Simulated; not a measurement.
# Cu3SnS4 (I-42m): from the listed cell to zero pressure, part 2 of 3

Aim: the volume at which the pressure of Cu3SnS4 (I-42m) vanishes.

DFT r²SCAN, scalar-relativistic, plane waves, PAW. The steps go on from the part before.

### 3 Another level, run 2

File input.yaml:

```yaml
crystal:
  lattice:
    - [-2.6989963988, 2.6989963988, 5.4238330644]
    - [2.6989963988, -2.6989963988, 5.4238330644]
    - [2.6989963988, 2.6989963988, -5.4238330644]
  atoms:
    - { symbol: Cu, position: [0.75, 0.25, 0.5], spin: 1.0 }
    - { symbol: Cu, position: [0.25, 0.75, 0.5], spin: 1.0 }
    - { symbol: Cu, position: [0.5, 0.5, 0.0], spin: 1.0 }
    - { symbol: Sn, position: [0.0, 0.0, 0.0] }
    - { symbol: S, position: [0.3962270189, 0.3962270189, 0.5283869626] }
    - { symbol: S, position: [0.6037729811, 0.1321599437, 0.0] }
    - { symbol: S, position: [0.8678400563, 0.8678400563, 0.4716130374] }
    - { symbol: S, position: [0.1321599437, 0.6037729811, 0.0] }
basis:
  ecutwfc: 500
  ecutrho_ratio: 4
kpoints:
  mp_grid: { grid: [8, 8, 8] }
hamiltonian:
  xc: r2scan
scf:
  occupations: { method: gaussian, width: 0.05 }
output:
  forces: true
  stress: true
  eigenvalues: true
  populations: true
magnetization:
  spin_polarized: true
relax:
  f_tol: 0.02
  max_steps: 40
  cell: { stress_tol: 0.2, fix: [volume] }
```

Command:

```sh
dft run input.yaml --threads 8 --pin off --max-ram 22528MiB --backend cpu --events-out ev --progress --plain --runs-dir out
```

Log:

```text
Warning: RAYON_NUM_THREADS=8 ignored (pool sized by the plan → 8); use --threads N
Engine: dft, x86_64-unknown-linux-gnu
Pseudopotentials: kind: paw
Pseudopotential: Cu, paw, valence charge 19, recommended cutoff 500 eV (meta_gga), Cu.paw
Pseudopotential: Sn, paw, valence charge 14, recommended cutoff 500 eV (meta_gga), Sn.paw
Pseudopotential: S, paw, valence charge 6, recommended cutoff 500 eV (meta_gga), S.paw
Functional definition: r2SCAN
  parameter k0 = 0.174
  parameter k1 = 0.065
  parameter a1 = 4.9479
  exchange = r2scan_x(k0 = k0, k1 = k1, a1 = a1)
  correlation = r2scan_c
Crystal: 8 atoms, lattice volume = 158.041 Å³
Basis set: ecut = 500 eV, 3987 PW (Γ), exchange–correlation on 200×200×200 points (64 copies of the dense FFT grid, shifted against one another)
Bands: 59, of which v1, the nominal top of the filled ones, is band 48 counted from 1 (47 counted from 0)
Symmetry: 8 space group operations
Space group: I-42m (ITA 121), of the structure as read, at distance tolerance 5.4e-5 Å
Magnetic group: BNS 121.327 (UNI 987), of the structure as read, at distance tolerance 5.4e-5 Å
k-points: 59 of 512 (time reversal used)
Non-local potential: Cu, projectors of the file, l = 0: 3, l = 1: 2, l = 2: 3, l = 3: 1
Non-local potential: Sn, projectors of the file, l = 0: 2, l = 1: 2, l = 2: 2, l = 3: 2
Non-local potential: S, projectors of the file, l = 0: 2, l = 1: 2, l = 2: 2
PAW form: soft (Blöchl's): semilocal exchange-correlation on the pseudo side does not see the compensation charge
PAW frozen core: Cu, regenerated for the run's functional (the file was generated under x = pbe(κ = 0.804, μ = 0.2195149727645171), c = pbe(β = 0.06672455060314922))
PAW frozen core: Sn, regenerated for the run's functional (the file was generated under x = pbe(κ = 0.804, μ = 0.2195149727645171), c = pbe(β = 0.06672455060314922))
PAW frozen core: S, regenerated for the run's functional (the file was generated under x = pbe(κ = 0.804, μ = 0.2195149727645171), c = pbe(β = 0.06672455060314922))
PAW one-centre angular grid: Cu, 590 points (default); XC on 160 Gauss nodes
PAW one-centre angular grid: Sn, 590 points (default); XC on 249 of its mesh's 2787 points in the sphere
PAW one-centre angular grid: S, 302 points (default); XC on 160 Gauss nodes
Initial density: superposition of atomic densities (chi_scale 0.1, normalization cell)
Starting moments: Σ|m| = 3 μB on 3 of 8 sites
Initial wavefunctions: pseudopotential atomic-orbital guess
Functional: x = r2scan, c = r2scan; τ floored in thin density (d = 2e-4 eV/Å³)
SCF iter   1: F=—  HF=-29560.967812 eV  |F-HF|=—  |Δ(HF+E_count)|=         —  Δρ=8.86e-2 (↑8.86e-2 ↓2.76e-2)  dr2=1.69e1  dr2_τ=6.24e-2  dr2_m=1.70e0  M=1.063 μB ∫|m|=1.567 μB  β_m=0.30  ethr=3.10e-3  ⟨swp⟩=7.0  Hψ=28115  notcnv=0  defer=31
preconditioner: auto → Kerker (q_TF=auto, 2.506 Å⁻¹)  [metal: Δε(μ)=0.006 eV  Ē_g=11.414 eV  σ=0.050 eV  W_gap=0.07  n_scr=36 (ndim 8)  ℏωp=24.9 eV  f_vac=0.002  D(μ)=5.65/eV (n_scr^D=36)]
spin=Collinear: Kerker preconditioning applied to the charge; magnetization (m = ρ↑ − ρ↓) channel mixes plain (no charge-response kernel on spin).
SCF iter   2: F=—  HF=-29559.370707 eV  |F-HF|=—  |Δ(HF+E_count)|=    1.60e0  Δρ=4.30e-2 (↑3.46e-2 ↓4.30e-2)  dr2=1.94e0  dr2_τ=2.66e-2  dr2_m=1.80e0  M=0.986 μB ∫|m|=1.137 μB  β_m=0.30  ethr=3.10e-3  ⟨swp⟩=2.2  Hψ=14036  notcnv=0  defer=632  κ⁻¹=1.0e0(r=1)
SCF iter   3: F=—  HF=-29559.019877 eV  |F-HF|=—  |Δ(HF+E_count)|=   3.51e-1  Δρ=3.43e-2 (↑3.43e-2 ↓2.24e-2)  dr2=1.39e0  dr2_τ=7.35e-3  dr2_m=9.61e-1  M=0.941 μB ∫|m|=1.106 μB  β_m=0.30  ethr=2.04e-3  ⟨swp⟩=2.0  Hψ=10412  notcnv=0  defer=680  κ⁻¹=1.3e-2(r=2)
SCF iter   4: F=—  HF=-29558.856982 eV  |F-HF|=—  |Δ(HF+E_count)|=   1.63e-1  Δρ=2.61e-2 (↑2.15e-2 ↓2.61e-2)  dr2=1.03e-1  dr2_τ=7.55e-3  dr2_m=8.01e-1  M=0.750 μB ∫|m|=0.890 μB  β_m=0.30  ethr=1.46e-3  ⟨swp⟩=2.5  Hψ=10294  notcnv=0  defer=680  κ⁻¹=6.1e-4(r=3)
SCF iter   5: F=—  HF=-29558.984180 eV  |F-HF|=—  |Δ(HF+E_count)|=   1.27e-1  Δρ=2.59e-2 (↑1.37e-2 ↓2.59e-2)  dr2=2.23e-1  dr2_τ=3.60e-3  dr2_m=5.64e-1  M=0.623 μB ∫|m|=0.749 μB  β_m=0.30  ethr=1.08e-4  ⟨swp⟩=2.9  Hψ=13269  notcnv=0  defer=735  κ⁻¹=1.5e-4(r=4)
SCF iter   6: F=—  HF=-29559.014489 eV  |F-HF|=—  |Δ(HF+E_count)|=   3.03e-2  Δρ=1.91e-2 (↑1.16e-2 ↓1.91e-2)  dr2=1.01e-1  dr2_τ=2.19e-3  dr2_m=3.40e-1  M=0.562 μB ∫|m|=0.678 μB  β_m=0.30  ethr=1.08e-4  ⟨swp⟩=2.0  Hψ=8145  notcnv=0  defer=735  κ⁻¹=9.5e-6(r=5)
SCF iter   7: F=—  HF=-29559.023442 eV  |F-HF|=—  |Δ(HF+E_count)|=   8.95e-3  Δρ=1.28e-2 (↑1.07e-2 ↓1.28e-2)  dr2=1.57e-2  dr2_τ=1.24e-3  dr2_m=1.99e-1  M=0.524 μB ∫|m|=0.629 μB  β_m=0.30  ethr=1.06e-4  ⟨swp⟩=2.0  Hψ=7599  notcnv=0  defer=735  κ⁻¹=8.8e-6(r=6)
SCF iter   8: F=—  HF=-29559.036544 eV  |F-HF|=—  |Δ(HF+E_count)|=   1.31e-2  Δρ=1.03e-2 (↑1.03e-2 ↓7.63e-3)  dr2=6.96e-3  dr2_τ=7.39e-4  dr2_m=1.16e-1  M=0.494 μB ∫|m|=0.590 μB  β_m=0.72  ethr=1.66e-5  ⟨swp⟩=2.0  Hψ=10705  notcnv=0  defer=744
Mixer restart at iter 8: flushing history
spin-set hold released at iteration 8 (site moments contracting): the magnetisation degrees of freedom join the quasi-Newton model from the next iteration; the mixer history was flushed
SCF iter   9: F=—  HF=-29559.031177 eV  |F-HF|=—  |Δ(HF+E_count)|=   5.37e-3  Δρ=4.03e-3 (↑4.03e-3 ↓3.03e-3)  dr2=1.11e-3  dr2_τ=1.51e-4  dr2_m=1.80e-2  M=0.454 μB ∫|m|=0.544 μB  β_m=1.20  ethr=7.33e-6  ⟨swp⟩=2.0  Hψ=9622  notcnv=0  defer=744  κ⁻¹=1.0e0(r=1)
SCF iter  10: F=—  HF=-29559.031527 eV  |F-HF|=—  |Δ(HF+E_count)|=   3.50e-4  Δρ=1.23e-3 (↑1.23e-3 ↓4.28e-4)  dr2=7.18e-4  dr2_τ=4.30e-6  dr2_m=9.38e-4  M=0.391 μB ∫|m|=0.465 μB  β_m=1.20  ethr=1.16e-6  ⟨swp⟩=2.0  Hψ=12328  notcnv=0  defer=744  κ⁻¹=8.3e-3(r=2)
SCF iter  11: F=—  HF=-29559.036906 eV  |F-HF|=—  |Δ(HF+E_count)|=   5.38e-3  Δρ=1.10e-3 (↑1.10e-3 ↓4.87e-4)  dr2=4.35e-4  dr2_τ=3.90e-6  dr2_m=8.70e-4  M=0.373 μB ∫|m|=0.442 μB  β_m=1.20  ethr=7.56e-7  ⟨swp⟩=2.0  Hψ=7163  notcnv=0  defer=744  κ⁻¹=1.6e-4(r=3)
SCF iter  12: F=—  HF=-29559.055162 eV  |F-HF|=—  |Δ(HF+E_count)|=   1.83e-2  Δρ=6.62e-4 (↑6.62e-4 ↓6.26e-4)  dr2=6.22e-5  dr2_τ=2.90e-6  dr2_m=5.88e-4  M=0.273 μB ∫|m|=0.316 μB  β_m=1.20  ethr=4.58e-7  ⟨swp⟩=2.0  Hψ=11840  notcnv=0  defer=744  κ⁻¹=2.6e-5(r=4)
SCF iter  13: F=—  HF=-29559.058452 eV  |F-HF|=—  |Δ(HF+E_count)|=   3.29e-3  Δρ=5.35e-4 (↑4.55e-4 ↓5.35e-4)  dr2=6.47e-5  dr2_τ=1.75e-6  dr2_m=3.45e-4  M=0.231 μB ∫|m|=0.266 μB  β_m=1.20  ethr=6.55e-8  ⟨swp⟩=2.0  Hψ=11845  notcnv=0  defer=744  κ⁻¹=1.6e-5(r=5)
SCF iter  14: F=—  HF=-29559.064511 eV  |F-HF|=—  |Δ(HF+E_count)|=   6.06e-3  Δρ=1.77e-4 (↑4.74e-5 ↓1.77e-4)  dr2=5.58e-5  dr2_τ=1.55e-7  dr2_m=9.29e-6  M=0.094 μB ∫|m|=0.105 μB  β_m=1.20  ethr=6.55e-8  ⟨swp⟩=3.0  Hψ=15054  notcnv=0  defer=744  κ⁻¹=5.8e-6(r=6)
SCF iter  15: F=—  HF=-29559.064641 eV  |F-HF|=—  |Δ(HF+E_count)|=   1.29e-4  Δρ=1.11e-4 (↑5.11e-5 ↓1.11e-4)  dr2=1.28e-5  dr2_τ=4.09e-8  dr2_m=8.75e-6  M=0.088 μB ∫|m|=0.099 μB  β_m=1.20  ethr=5.87e-8  ⟨swp⟩=2.1  Hψ=8850  notcnv=0  defer=744  κ⁻¹=4.8e-6(r=7)
SCF iter  16: F=—  HF=-29559.065351 eV  |F-HF|=—  |Δ(HF+E_count)|=   7.10e-4  Δρ=1.23e-4 (↑1.23e-4 ↓8.83e-5)  dr2=1.84e-6  dr2_τ=5.35e-8  dr2_m=1.54e-5  M=0.057 μB ∫|m|=0.064 μB  β_m=1.20  ethr=1.35e-8  ⟨swp⟩=2.2  Hψ=11887  notcnv=0  defer=744  κ⁻¹=4.8e-6(r=8)
SCF iter  17: F=—  HF=-29559.065499 eV  |F-HF|=—  |Δ(HF+E_count)|=   1.48e-4  Δρ=1.17e-4 (↑1.17e-4 ↓6.67e-5)  dr2=2.65e-6  dr2_τ=6.45e-8  dr2_m=1.17e-5  M=0.044 μB ∫|m|=0.049 μB  β_m=1.20  ethr=1.93e-9  ⟨swp⟩=2.4  Hψ=11940  notcnv=0  defer=744  κ⁻¹=8.4e-6(r=8)
SCF iter  18: F=—  HF=-29559.065540 eV  |F-HF|=—  |Δ(HF+E_count)|=   4.14e-5  Δρ=5.41e-5 (↑5.41e-5 ↓3.12e-5)  dr2=6.38e-7  dr2_τ=8.84e-9  dr2_m=2.56e-6  M=0.034 μB ∫|m|=0.038 μB  β_m=1.20  ethr=1.93e-9  ⟨swp⟩=2.5  Hψ=12099  notcnv=0  defer=744  κ⁻¹=6.2e-5(r=8)
SCF iter  19: F=—  HF=-29559.065606 eV  |F-HF|=—  |Δ(HF+E_count)|=   6.53e-5  Δρ=4.11e-5 (↑4.11e-5 ↓2.91e-5)  dr2=2.45e-7  dr2_τ=4.71e-9  dr2_m=1.77e-6  M=0.024 μB ∫|m|=0.026 μB  β_m=1.20  ethr=6.71e-10  ⟨swp⟩=3.0  Hψ=13322  notcnv=0  defer=744  κ⁻¹=4.2e-5(r=8)
SCF iter  20: F=—  HF=-29559.065630 eV  |F-HF|=—  |Δ(HF+E_count)|=   2.48e-5  Δρ=2.34e-5 (↑2.34e-5 ↓2.27e-5)  dr2=3.66e-8  dr2_τ=1.70e-9  dr2_m=7.61e-7  M=0.017 μB ∫|m|=0.019 μB  β_m=1.20  ethr=1.05e-10  ⟨swp⟩=12.1  Hψ=35888  notcnv=0  κ⁻¹=1.9e-5(r=8)
SCF iter  21: F=—  HF=-29559.065646 eV  |F-HF|=—  |Δ(HF+E_count)|=   1.57e-5  Δρ=1.91e-5 (↑1.91e-5 ↓1.65e-5)  dr2=3.13e-8  dr2_τ=1.15e-9  dr2_m=4.57e-7  M=0.012 μB ∫|m|=0.014 μB  β_m=1.20  ethr=3.85e-11  ⟨swp⟩=6.0  Hψ=28016  notcnv=0  κ⁻¹=6.7e-6(r=8)
SCF iter  22: F=—  HF=-29559.065659 eV  |F-HF|=—  |Δ(HF+E_count)|=   1.28e-5  Δρ=1.08e-5 (↑1.08e-5 ↓8.32e-6)  dr2=1.60e-8  dr2_τ=4.83e-10  dr2_m=1.30e-7  M=0.006 μB ∫|m|=0.006 μB  β_m=1.20  ethr=3.30e-11  ⟨swp⟩=6.0  Hψ=29294  notcnv=0  κ⁻¹=5.0e-5(r=8)
SCF iter  23: F=—  HF=-29559.065661 eV  |F-HF|=—  |Δ(HF+E_count)|=   2.00e-6  Δρ=4.11e-6 (↑4.11e-6 ↓3.59e-6)  dr2=1.69e-9  dr2_τ=4.67e-11  dr2_m=2.10e-8  M=0.003 μB ∫|m|=0.003 μB  β_m=1.20  ethr=1.68e-11  ⟨swp⟩=4.4  Hψ=23223  notcnv=0  κ⁻¹=3.5e-5(r=8)
SCF iter  24: F=—  HF=-29559.065661 eV  |F-HF|=—  |Δ(HF+E_count)|=   5.71e-7  Δρ=3.42e-6 (↑3.42e-6 ↓1.86e-6)  dr2=3.17e-9  dr2_τ=2.73e-11  dr2_m=9.80e-9  M=0.002 μB ∫|m|=0.002 μB  β_m=1.20  ethr=1.77e-12  ⟨swp⟩=4.6  Hψ=22710  notcnv=0  κ⁻¹=9.7e-5(r=8)
SCF iter  25: F=—  HF=-29559.065662 eV  |F-HF|=—  |Δ(HF+E_count)|=   5.40e-8  Δρ=2.45e-6 (↑2.45e-6 ↓1.84e-6)  dr2=5.38e-10  dr2_τ=1.56e-11  dr2_m=6.57e-9  M=0.001 μB ∫|m|=0.002 μB  β_m=1.20  ethr=1.77e-12  ⟨swp⟩=3.2  Hψ=15979  notcnv=0  κ⁻¹=2.4e-5(r=8)
SCF iter  26: F=—  HF=-29559.065662 eV  |F-HF|=—  |Δ(HF+E_count)|=   2.02e-7  Δρ=1.05e-6 (↑1.05e-6 ↓8.70e-7)  dr2=1.43e-10  dr2_τ=5.00e-12  dr2_m=1.30e-9  M=0.001 μB ∫|m|=0.001 μB  β_m=1.20  ethr=1.00e-12  ⟨swp⟩=4.3  Hψ=21318  notcnv=0  κ⁻¹=7.9e-5(r=8)
SCF iter  27: F=—  HF=-29559.065662 eV  |F-HF|=—  |Δ(HF+E_count)|=   3.51e-8  Δρ=3.20e-7 (↑2.84e-7 ↓3.20e-7)  dr2=3.51e-11  dr2_τ=5.27e-13  dr2_m=1.22e-10  M=0.000 μB ∫|m|=0.000 μB  β_m=1.20  ethr=1.00e-12  ⟨swp⟩=3.2  Hψ=19072  notcnv=0  κ⁻¹=1.7e-5(r=8)
SCF iter  28: F=-29559.065662 eV  HF=-29559.065662 eV  |F-HF|=6.26e-10  |Δ(HF+E_count)|=   3.49e-9  Δρ=1.73e-7 (↑1.73e-7 ↓1.30e-7)  dr2=1.51e-11  dr2_τ=1.46e-13  dr2_m=3.09e-11  M=0.000 μB ∫|m|=0.000 μB  ethr=1.00e-12  ⟨swp⟩=3.0  Hψ=13985  notcnv=0
WARN: the starting moments were not kept: the SCF closed with an absolute magnetisation of 1.1e-4 μB, where they sum to 3 μB in size (3 sites). That is at most 0.1 of that sum. Measured as dr2_m measures the in/out step, that magnetisation stands 5.0e-9 eV from none, at or under the dr2_threshold of 1.0e-7 eV: it is no larger than a step whose dr2_m would equal this threshold. The system may hold no moment; this SCF shows only that its start led to no more than that. To try another start: raise the starting moments (crystal.atoms[].spin, magnetization.per_species, magnetization.initial_magnetization, or on a non-collinear deck that types none of these the spinor_matrix: blocks that start its atoms; where the total moment is fixed, keep their sum and leave initial_magnetization as it is; typed ones take the place of any that the run laid by itself, positive ones on a crystal's lanthanoids without a Hubbard term where scf.initial_density.shell_occupations: [] is typed) or, if the notice of its spin-set hold's release reads "site moments contracting" or "site moments show no strong build", lengthen the hold (scf.mixing.spin_hold: { on: { confirm: 4 } }). Each may lead to a state that holds a moment. A second SCF, from the converged charge density, with the starting moments and any scf.initial_density.shell_occupations laid on it anew, would have followed, and was not run: the deck does not ask for one (magnetization.retry_lost_moments is false, the default). To let it run, set magnetization.retry_lost_moments: true and run the deck again, where that key's refused combinations let it; where memory then withholds it, that run's warning says so.
SCF 1 converged in 28 iterations: F = -29559.065662 eV  dr2 = 1.51e-11
relax step   1: F+E_penalty+E_count = -29559.06566176 eV  Δ(F+E_penalty+E_count) = +0.000e0 eV  max|allowed force component| = 1.051e-1 eV/Å  Δτ_max = 0.0000 Å  P = -2.335 GPa  Ω = 158.041 Å³  fix = [volume]  reactions: volume -2.335 GPa  (28 SCF iters, dr2 threshold 1.00e-7 eV, accepted)
[... 15 lines left out ...]
relax step   2: F+E_penalty+E_count = -29559.07129085 eV  Δ(F+E_penalty+E_count) = -5.629e-3 eV  max|allowed force component| = 2.383e-2 eV/Å  Δτ_max = 0.0132 Å  P = -2.208 GPa  Ω = 158.041 Å³  energy of the carried Pulay correction = +1.434e-17 eV  fix = [volume]  reactions: volume -2.208 GPa  (7 SCF iters, dr2 threshold 6.91e-7 eV, accepted)
[... 13 lines left out ...]
relax step   3: F+E_penalty+E_count = -29559.07156635 eV  Δ(F+E_penalty+E_count) = -2.755e-4 eV  max|allowed force component| = 3.710e-3 eV/Å  Δτ_max = 0.0037 Å  P = -2.168 GPa  Ω = 158.041 Å³  energy of the carried Pulay correction = +1.865e-16 eV  fix = [volume]  reactions: volume -2.168 GPa  (8 SCF iters, dr2 threshold 3.55e-8 eV, accepted)
[... 13 lines left out ...]
relax step   4: F+E_penalty+E_count = -29559.07156630 eV  Δ(F+E_penalty+E_count) = +4.616e-8 eV  max|allowed force component| = 3.727e-3 eV/Å  Δτ_max = 0.0000 Å  P = -2.168 GPa  Ω = 158.041 Å³  fix = [volume]  reactions: volume -2.168 GPa  stress off target by 4.42e-3 GPa on what of the cell is left free  SCF on the basis re-selected at this cell (its energy is not comparable with the rows above)  (7 SCF iters)
basis re-selected at this cell: Δ(F+E_penalty+E_count) = +4.616e-8 eV, ΔP = +0.000 GPa vs the last step (what re-selecting the basis moved, of the pressure what is left beyond the Pulay correction that the steps carried, after the strain that the cell walked since its last selection, with what the two solves' SCF thresholds leave and, on support functions, any second-order correction that the steps lacked; it is no measure of the basis error at this ecutwfc). This SCF's stress stands 4.42e-3 GPa from its target on what of the cell is left free (relax.cell.stress_tol is 2.00e-1 GPa) and its largest allowed force component is 3.73e-3 eV/Å (relax.f_tol is 2.00e-2 eV/Å): within both
SCF converged after 7 iterations
Stability not checked: this state was not tested for a lower state beside it, because the mixer in use, unlike msr1, does not test its closes by its own steps (another_mixer; see scf.mixing.algorithm and scf.lower_state_search)
Magnetization: 0.0000 μB (47.5000 up, 47.5000 down)
Absolute magnetization: 0.0000 μB (∫|ρ↑−ρ↓|, with the PAW one-centre terms)
Spin contamination: 0.0000 ħ² per cell (⟨S²⟩ above its minimum at these occupations)
Per-site moments (μB) at R_I (Å): [(4.101559860510747e-7, 0.9508503297444634), (4.1015598613800264e-7, 0.9508503297444634), (4.617246506534456e-7, 0.9509647153313983), (-2.041089733598039e-8, 1.013403973817186), (1.6182364744385442e-7, 0.9508503297444634), (1.618236473563405e-7, 0.9508503297444636), (1.6182364729642156e-7, 0.9508503297444637), (1.618236472310646e-7, 0.9508503297444636)]
Free energy (F): -29559.071566 eV
Harris-Foulkes:  -29559.071566 eV  (|F-HF|=4.29e-10)
Internal energy: -29559.065029 eV  (E = F + TS)
E sigma→0 (E₀):  -29559.068298 eV
Entropy (-TS):   -0.006537 eV (-0.817 meV/atom)
Fermi energy:    7.906870 eV
--- Per-component energies (eV) ---
  E_band       = -1721.483030
  E_kinetic    = 1507.764363
  E_local      = -18579.404396  (includes V_loc(G=0)·N_el)
  E_nonlocal   = 1284.108949
  E_hartree    = 8375.595801
  E_xc         = -987.203982
  E_vxc        = -847.777613  (∫ρ·V_xc dr)
  E_paw        = -11648.688796  (= ΣΔE_a)
  E_vpaw       = -1887.553352  (= ΣTr[D̂ρ^β])
  E_aug_tail   = 0.000443  (compensation charges beyond the density's cutoff)
  E_vtau       = 50.183029  (kinetic-family band-sum trace: ∫τ·v_τ [+ j·A + Jᵃ·Aᵃ] dr)
  E_ewald      = -9510.630339
  E_core_change = -0.607071  (= ΣΔE_core)
  E_smearing   = -0.006537  (= −TS)
  E_closure    = 0.000000  (closes the sum)
  Σ components = -29559.071566   (vs F -29559.071566, Δ=0.00e0)
--- Forces (eV/Å), atoms counted from 1 ---
  atom   1  Cu    -0.00000000    -0.00000000     0.00000000
  atom   2  Cu    -0.00000000     0.00000000    -0.00000000
  atom   3  Cu    -0.00000000     0.00000000     0.00000000
  atom   4  Sn     0.00000000     0.00000000     0.00000000
  atom   5  S     -0.00031501    -0.00031501     0.00372689
  atom   6  S     -0.00031501     0.00031501    -0.00372689
  atom   7  S      0.00031501     0.00031501     0.00372689
  atom   8  S      0.00031501    -0.00031501    -0.00372689
  max |Σ_I F_I| component: 2.13e-17 eV/Å
--- Stress (GPa, compression-positive) ---
       -2.169917       0.000000       0.000000
        0.000000      -2.169917      -0.000000
        0.000000      -0.000000      -2.163281
  P = ⅓ Tr σ = -2.1677 GPa (-21.677 kbar)
--- Band table (eV; the first three rows and the last of 118) ---
  k-point 0 ↑: bands = ["-107.7499", "-107.7499", "-107.7472", "-63.6285", "-63.5980", "-63.5980", "-63.5977", "-63.5977", "-63.5725", "-63.5725", "-63.5664", "-63.5664", "-14.8419", "-14.8419", "-14.8406", "-14.7545", "-14.7543", "-6.9301", "-5.4022", "-5.3718", "-5.3718", "0.0526", "2.5278", "2.6273", "2.9023", "3.4461", "3.6299", "3.6299", "4.0285", "4.0285", "4.0314", "4.1640", "4.1640", "5.6781", "5.7004", "5.7433", "5.8602", "5.8823", "5.9112", "5.9112", "5.9706", "6.3745", "6.3745", "6.4307", "6.6315", "8.3675", "8.3758", "8.3758", "8.8058", "10.6288", "11.8495", "12.2678", "12.2678", "13.7281", "13.7594", "14.1496", "14.1496", "15.0535", "15.6572"]
[... 3 lines left out ...]
--- Relaxed structure (3 steps of the walk, 3 accepted, 1 SCFs on fresh bases) ---
  F+E_penalty+E_count = -29559.07156630 eV   max|allowed force component| = 3.727e-3 eV/Å   (the final SCF, on the basis selected at the relaxed cell)
  cell:  # Å, volume = 158.0414 Å³
    - [-2.698354822351978, 2.698354822351978, 5.426412574857533]
    - [2.698354822351978, -2.698354822351978, 5.426412574857533]
    - [2.698354822351978, 2.698354822351978, -5.426412574857533]
  atoms:
    - { symbol: Cu, position: [0.7499999999999999, 0.25000000000000006, 0.49999999999999994] }
    - { symbol: Cu, position: [0.25000000000000006, 0.7499999999999999, 0.49999999999999994] }
    - { symbol: Cu, position: [0.5, 0.5, 7.029849327302515e-20] }
    - { symbol: Sn, position: [9.518979447380814e-20, 6.506186878536862e-20, 7.029849327302622e-20] }
    - { symbol: S, position: [0.3935166361060568, 0.3935166361060568, 0.5247499729645847] }
    - { symbol: S, position: [0.6064833638939431, 0.13123333685852806, 0.0] }
    - { symbol: S, position: [0.8687666631414719, 0.8687666631414719, 0.4752500270354151] }
    - { symbol: S, position: [0.13123333685852806, 0.6064833638939431, 0.0] }
--- Löwdin populations: 8 sites ---
  site symbol       q [e]    m [muB]
     0     Cu     18.3070     0.0000
     1     Cu     18.3070     0.0000
     2     Cu     18.3061     0.0000
     3     Sn     13.1684    -0.0000
     4      S      6.5697     0.0000
     5      S      6.5697     0.0000
     6      S      6.5697     0.0000
     7      S      6.5697     0.0000
  spilling = 0.006662 (of n_electrons = 95.000000)
```

Run time: 3 min. Hardware: 8 threads of Intel Xeon Platinum 8375C at 2.90GHz (Ice Lake), shared host; peak memory 2 GiB.

The steps of the relaxation:

```tsv
step	energy from step 1 (meV/atom)	largest force component (eV/Å)	pressure (GPa)	volume (Å³/atom)
1	0.0	0.105	-2.33	19.755
2	-0.7	0.024	-2.21	19.755
3	-0.7	0.004	-2.17	19.755
4	-0.7	0.004	-2.17	19.755
```

Step 1 is the start. Step 4 repeats the geometry before it on a plane-wave basis chosen anew for the final cell, which leaves the energy as it was.

Read off: volume 19.755 Å³/atom, pressure -2.17 GPa, metallic, no moment left.

(Part 2 of 3 ends here.)
